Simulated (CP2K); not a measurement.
# TiF4 (SMILES [F][Ti]([F])([F])[F]): PBE/TZV2P-MOLOPT-PBE-GTH (core potential), part 2 of 2

CP2K 2026.2.

### Step 3. The distorted shape at the same level

The input, gas.inp:

```
&GLOBAL
 PROJECT gas
 RUN_TYPE ENERGY
 PRINT_LEVEL MEDIUM
&END GLOBAL
&FORCE_EVAL
 METHOD Quickstep
 &DFT
  BASIS_SET_FILE_NAME BASIS_MOLOPT_UZH
  POTENTIAL_FILE_NAME POTENTIAL_UZH
  &QS
   METHOD GPW
   EPS_DEFAULT 1.0E-10
  &END QS
  ! real-space grids
  &MGRID
   CUTOFF 400
   REL_CUTOFF 50
   NGRIDS 4
  &END MGRID
  &POISSON
   PERIODIC NONE
   POISSON_SOLVER MULTIPOLE
  &END POISSON
  &SCF
   SCF_GUESS ATOMIC
   EPS_SCF 1.0E-06
   MAX_SCF 40
   &OT
    MINIMIZER DIIS
    PRECONDITIONER FULL_ALL
   &END OT
   &OUTER_SCF
    EPS_SCF 1.0E-06
    MAX_SCF 8
   &END OUTER_SCF
  &END SCF
  &XC
   &XC_FUNCTIONAL PBE
   &END XC_FUNCTIONAL
  &END XC
  ! extra output
  &PRINT
   &MOMENTS
    PERIODIC F
    REFERENCE COM
    MAX_MOMENT 1
   &END MOMENTS
   &MO_CUBES
    NLUMO 1
    NHOMO -1
    WRITE_CUBE F
   &END MO_CUBES
   &HIRSHFELD OFF
   &END HIRSHFELD
  &END PRINT
 &END DFT
 ! atoms, cell and kinds
 &SUBSYS
  &CELL
   ABC 9.8 9.6 9.9
   PERIODIC NONE
  &END CELL
  &COORD
   F      0.239186    -0.576604     1.734033
   Ti     0.064126     0.180126     0.177543
   F     -1.185994     1.387126     0.257043
   F     -0.427660    -1.200750    -1.183680
   F      1.566876     0.930466    -0.274847
  &END COORD
  &TOPOLOGY
   &CENTER_COORDINATES
   &END CENTER_COORDINATES
  &END TOPOLOGY
  &KIND F
   BASIS_SET TZV2P-MOLOPT-PBE-GTH-q7
   POTENTIAL GTH-PBE-q7
  &END KIND
  &KIND Ti
   BASIS_SET TZV2P-MOLOPT-PBE-GTH-q12
   POTENTIAL GTH-PBE-q12
  &END KIND
 &END SUBSYS
&END FORCE_EVAL
```

Command:

```
$ OMP_NUM_THREADS=1 cp2k.psmp gas.inp > gas.out
```

Standard output:

```text
CP2K| version string:                                       CP2K version 2026.2
 CP2K| Input file name                                                   gas.inp

 GLOBAL| Basis set file name                                    BASIS_MOLOPT_UZH
 GLOBAL| Potential file name                                       POTENTIAL_UZH
 GLOBAL| Coordinate file name                                      __STD_INPUT__
 GLOBAL| Method name                                                        CP2K
 GLOBAL| Project name                                                        gas
 GLOBAL| Run type                                                         ENERGY
 GLOBAL| FFT library                                                       FFTW3
 GLOBAL| Diagonalization library                                       ScaLAPACK
 GLOBAL| Global print level                                               MEDIUM
 GLOBAL| Total number of message passing processes                             1
 GLOBAL| Number of threads for this process                                    1
 GLOBAL| CPU model name                                                  UNKNOWN

 CELL| Volume [angstrom^3]:                                           931.392000
 CELL| Vector a [angstrom]:       9.800     0.000     0.000   |a| =     9.800000
 CELL| Vector b [angstrom]:       0.000     9.600     0.000   |b| =     9.600000
 CELL| Vector c [angstrom]:       0.000     0.000     9.900   |c| =     9.900000
 CELL| Angle (b,c), alpha [degree]:                                    90.000000
 CELL| Angle (a,c), beta  [degree]:                                    90.000000
 CELL| Angle (a,b), gamma [degree]:                                    90.000000
 CELL| Numerically orthorhombic:                                             YES
 CELL| Periodicity                                                          NONE

 GENERATE|  Preliminary Number of Bonds generated:                             0
 GENERATE|  Achieved consistency in connectivity generation.

 PW_GRID| Information for grid number                                          1
 PW_GRID| Cutoff [a.u.]                                                     32.5
 PW_GRID| spherical cutoff:                                                   NO
 PW_GRID|   Bounds   1              0      49                Points:          50
 PW_GRID|   Bounds   2              0      49                Points:          50
 PW_GRID|   Bounds   3              0      49                Points:          50
 PW_GRID| Volume element (a.u.^3)  0.5028E-01     Volume (a.u.^3)      6285.3448
 PW_GRID| Grid span                                                    HALFSPACE

 DFT| Spin restricted Kohn-Sham (RKS) calculation                            RKS
 DFT| Multiplicity                                                             1
 DFT| Number of spin states                                                    1
 DFT| Charge                                                                   0
 DFT| Self-interaction correction (SIC)                                       NO
 DFT| Cutoffs: density                                              1.000000E-10
 DFT|          gradient                                             1.000000E-10
 DFT|          tau                                                  1.000000E-10
 DFT|          cutoff_smoothing_range                               0.000000E+00
 DFT| XC density smoothing                                                  NONE
 DFT| XC derivatives                                                          PW

 FUNCTIONAL| PBE:

 QS| Method:                                                                 GPW
 QS| Density plane wave grid type                        NON-SPHERICAL FULLSPACE
 QS| Number of grid levels:                                                    4
 QS| Density cutoff [a.u.]:                                                200.0
 QS| Multi grid cutoff [a.u.]: 1) grid level                               200.0
 QS|                           2) grid level                                66.7
 QS|                           3) grid level                                22.2
 QS|                           4) grid level                                 7.4
 QS| Grid level progression factor:                                          3.0
 QS| Relative density cutoff [a.u.]:                                        25.0
 QS| Interaction thresholds: eps_pgf_orb:                                1.0E-05
 QS|                         eps_filter_matrix:                          0.0E+00
 QS|                         eps_core_charge:                            1.0E-12
 QS|                         eps_rho_gspace:                             1.0E-10
 QS|                         eps_rho_rspace:                             1.0E-10
 QS|                         eps_gvg_rspace:                             1.0E-05
 QS|                         eps_ppl:                                    1.0E-02
 QS|                         eps_ppnl:                                   1.0E-07

 ATOMIC KIND INFORMATION

  1. Atomic kind: F                                     Number of atoms:       4

     Orbital Basis Set                                   TZV2P-MOLOPT-PBE-GTH-q7

       Number of orbital shell sets:                                           1
       Number of orbital shells:                                               9
       Number of primitive Cartesian functions:                                5
[... 122 lines left out ...]
  Step     Update method      Time    Convergence         Total energy    Change
[... 1 line left out ...]
  Decoupling Energy:                                               0.0061502663
[... 1 line left out ...]
  Decoupling Energy:                                               0.0025461153
[... 1 line left out ...]
  Decoupling Energy:                                               0.0009473122
[... 1 line left out ...]
  Decoupling Energy:                                               0.0004424949
[... 1 line left out ...]
  Decoupling Energy:                                               0.0000342482
[... 1 line left out ...]
  Decoupling Energy:                                               0.0002357610
[... 1 line left out ...]
  Decoupling Energy:                                               0.0001105874
[... 1 line left out ...]
  Decoupling Energy:                                               0.0000711763
[... 1 line left out ...]
  Decoupling Energy:                                               0.0000750674
[... 1 line left out ...]
  Decoupling Energy:                                               0.0001612597
[... 1 line left out ...]
  Decoupling Energy:                                               0.0000412630
[... 1 line left out ...]
  Decoupling Energy:                                               0.0000649518
[... 1 line left out ...]
  Decoupling Energy:                                               0.0000565223
[... 1 line left out ...]
  Decoupling Energy:                                               0.0000511002
[... 1 line left out ...]
  Decoupling Energy:                                               0.0000540473
[... 1 line left out ...]
  Decoupling Energy:                                               0.0000554827
[... 1 line left out ...]
  Decoupling Energy:                                               0.0000548263
[... 1 line left out ...]
  Decoupling Energy:                                               0.0000551074
[... 1 line left out ...]
  Decoupling Energy:                                               0.0000548220
    19 OT DIIS     0.15E+00    1.7     0.00009467      -155.2984590394 -9.22E-07
  Decoupling Energy:                                               0.0000554047
    20 OT DIIS     0.15E+00    1.7     0.00005098      -155.2984600012 -9.62E-07
  Decoupling Energy:                                               0.0000550759
    21 OT DIIS     0.15E+00    1.7     0.00002828      -155.2984602983 -2.97E-07
  Decoupling Energy:                                               0.0000551232
    22 OT DIIS     0.15E+00    1.6     0.00002386      -155.2984603976 -9.93E-08
  Decoupling Energy:                                               0.0000551893
    23 OT DIIS     0.15E+00    1.6     0.00001434      -155.2984604548 -5.71E-08
  Decoupling Energy:                                               0.0000551622
    24 OT DIIS     0.15E+00    1.6     0.00000834      -155.2984604824 -2.77E-08
  Decoupling Energy:                                               0.0000551302
    25 OT DIIS     0.15E+00    1.6     0.00000639      -155.2984604923 -9.94E-09
  Decoupling Energy:                                               0.0000551558
    26 OT DIIS     0.15E+00    1.6     0.00000443      -155.2984604973 -4.96E-09
  Decoupling Energy:                                               0.0000551304
    27 OT DIIS     0.15E+00    1.6     0.00000436      -155.2984604987 -1.40E-09
  Decoupling Energy:                                               0.0000551360
    28 OT DIIS     0.15E+00    1.6     0.00000243      -155.2984605003 -1.59E-09
  Decoupling Energy:                                               0.0000551296
    29 OT DIIS     0.15E+00    1.7     0.00000171      -155.2984605010 -7.08E-10
  Decoupling Energy:                                               0.0000551387
    30 OT DIIS     0.15E+00    1.7     0.00000143      -155.2984605013 -2.72E-10
  Decoupling Energy:                                               0.0000551318
    31 OT DIIS     0.15E+00    1.7     0.00000083      -155.2984605015 -1.88E-10

  *** SCF run converged in    31 steps ***

  Electronic density on regular grids:        -40.0000001421       -0.0000001421
  Core density on regular grids:               39.9999999992       -0.0000000008
  Total charge density on r-space grids:       -0.0000001430
  Total charge density g-space grids:          -0.0000001430

  Overlap energy of the core charge distribution:               0.00000000000432
  Self energy of the core charge distribution:               -364.03921510321868
  Core Hamiltonian energy:                                     99.07124697125903
  Hartree energy:                                             135.54687398457412
  Exchange-correlation energy:                                -25.87736635407655

  Total energy:                                              -155.29846050145775

  outer SCF iter =    1 RMS gradient =   0.83E-06 energy =       -155.2984605015
  outer SCF loop converged in   1 iterations or   31 steps

 !-----------------------------------------------------------------------------!
                     Mulliken Population Analysis

 #  Atom  Element  Kind  Atomic population                           Net charge
       1     F        1          7.356257                             -0.356257
       2     Ti       2         10.440196                              1.559804
       3     F        1          7.356768                             -0.356768
       4     F        1          7.490263                             -0.490263
       5     F        1          7.356516                             -0.356516
 # Total charge                             40.000000                 -0.000000

 !-----------------------------------------------------------------------------!

 ELECTRIC/MAGNETIC MOMENTS
  Reference Point [Bohr]              9.00237867      9.18272321      9.11815864
  Charges
    Electronic=    -40.00000000    Core=    40.00000000    Total=    -0.00000000
  Dipoles are based on the traditional operator.
  Dipole moment [Debye]
    X=  0.3430067E+00 Y=  0.9599893E+00 Z=  0.9448022E+00  Total=      1.3899224

  Eigenvalues of the occupied subspace spin            1
 ---------------------------------------------
      -2.38633447     -1.52511020     -1.52510295     -1.51222792
      -1.10239196     -1.09070242     -1.09068559     -1.02901947
      -0.45456594     -0.45449000     -0.44443630     -0.43517934
      -0.43515036     -0.42174141     -0.40677450     -0.40674356
      -0.39763305     -0.37636292     -0.34236128     -0.34225981
 Fermi Energy [eV] :   -9.313363

  Using OT eigensolver for additional unoccupied orbitals spin            1
  Lowest Eigenvalues of the unoccupied subspace spin            1
 -----------------------------------------------------
 OT| Eigensolver reached convergence in 213 iterations
      -0.16937096

 HOMO - LUMO gap [eV] :    4.704545

 ENERGY| Total FORCE_EVAL ( QS ) energy [hartree]           -155.298460501457754

 MEMORY| Estimated peak process memory [MiB]                                 748

 -------------------------------------------------------------------------------
 ----                             MULTIGRID INFO                            ----
 -------------------------------------------------------------------------------
 count for grid        1:          34394          cutoff [a.u.]          200.00
 count for grid        2:          11001          cutoff [a.u.]           66.67
 count for grid        3:           7443          cutoff [a.u.]           22.22
 count for grid        4:           2731          cutoff [a.u.]            7.41
 total gridlevel count  :          55569

 -------------------------------------------------------------------------------
 -                                                                             -
 -                                T I M I N G                                  -
 -                                                                             -
 -------------------------------------------------------------------------------
 SUBROUTINE                       CALLS  ASD         SELF TIME        TOTAL TIME
                                MAXIMUM       AVERAGE  MAXIMUM  AVERAGE  MAXIMUM
 CP2K                                 1  1.0    0.074    0.074   53.852   53.852
 qs_energies                          1  2.0    0.000    0.000   53.292   53.292
 scf_env_do_scf                       1  3.0    0.000    0.000   51.487   51.487
 scf_env_do_scf_inner_loop           31  4.0    0.003    0.003   49.934   49.934
 qs_ks_update_qs_env                 32  5.0    0.000    0.000   43.927   43.927
 rebuild_ks_matrix                   31  6.0    0.000    0.000   43.924   43.924
 qs_ks_build_kohn_sham_matrix        31  7.0    0.004    0.004   43.924   43.924
 qs_vxc_create                       31  8.0    0.001    0.001   34.493   34.493
 xc_vxc_pw_create                    31  9.0    0.310    0.310   34.492   34.492
 fft_wrap_pw1pw2                    533 10.3    0.010    0.010   27.399   27.399
 fft_wrap_pw1pw2_200                344 11.8    0.116    0.116   26.193   26.193
 xc_rho_set_and_dset_create          31 10.0    0.408    0.408   22.710   22.710
 fft3d_s                            534 12.3   16.550   16.550   16.564   16.564
 xc_pw_derive                       186 11.0    0.002    0.002   16.151   16.151
 xc_functional_eval                  31 11.0    0.000    0.000   14.926   14.926
 -------------------------------------------------------------------------------

 -------------------------------------------------------------------------------
```

Wall time 54 s (1 thread of Arm Neoverse N1, shared host); peak memory 0.73 GiB.

### Step 4. Summary of results

The summary covers parts 1 to 2.

Level: PBE/TZV2P-MOLOPT-PBE-GTH (core potential).

```
                                                          quantity          value
                                         first shape: total energy  -155.31597 Eh
                                        first shape: dipole moment         0.00 D
                                          first shape: HOMO energy      -10.41 eV
                                          first shape: LUMO energy       -3.92 eV
                                        first shape: HOMO–LUMO gap        6.49 eV
                                     distorted shape: total energy  -155.29846 Eh
                                    distorted shape: dipole moment         1.39 D
                                      distorted shape: HOMO energy       -9.31 eV
                                      distorted shape: LUMO energy       -4.61 eV
                                    distorted shape: HOMO–LUMO gap        4.70 eV
energy change with the Ti2–F4 bond stretched from 1.740 to 2.000 Å       0.477 eV
```

**Reading.** With the Ti2–F4 bond stretched from 1.740 to 2.000 Å the energy rises by 0.48 eV (46.0 kJ/mol). The first shape isn't relaxed at this level, so the change isn't measured from a minimum.
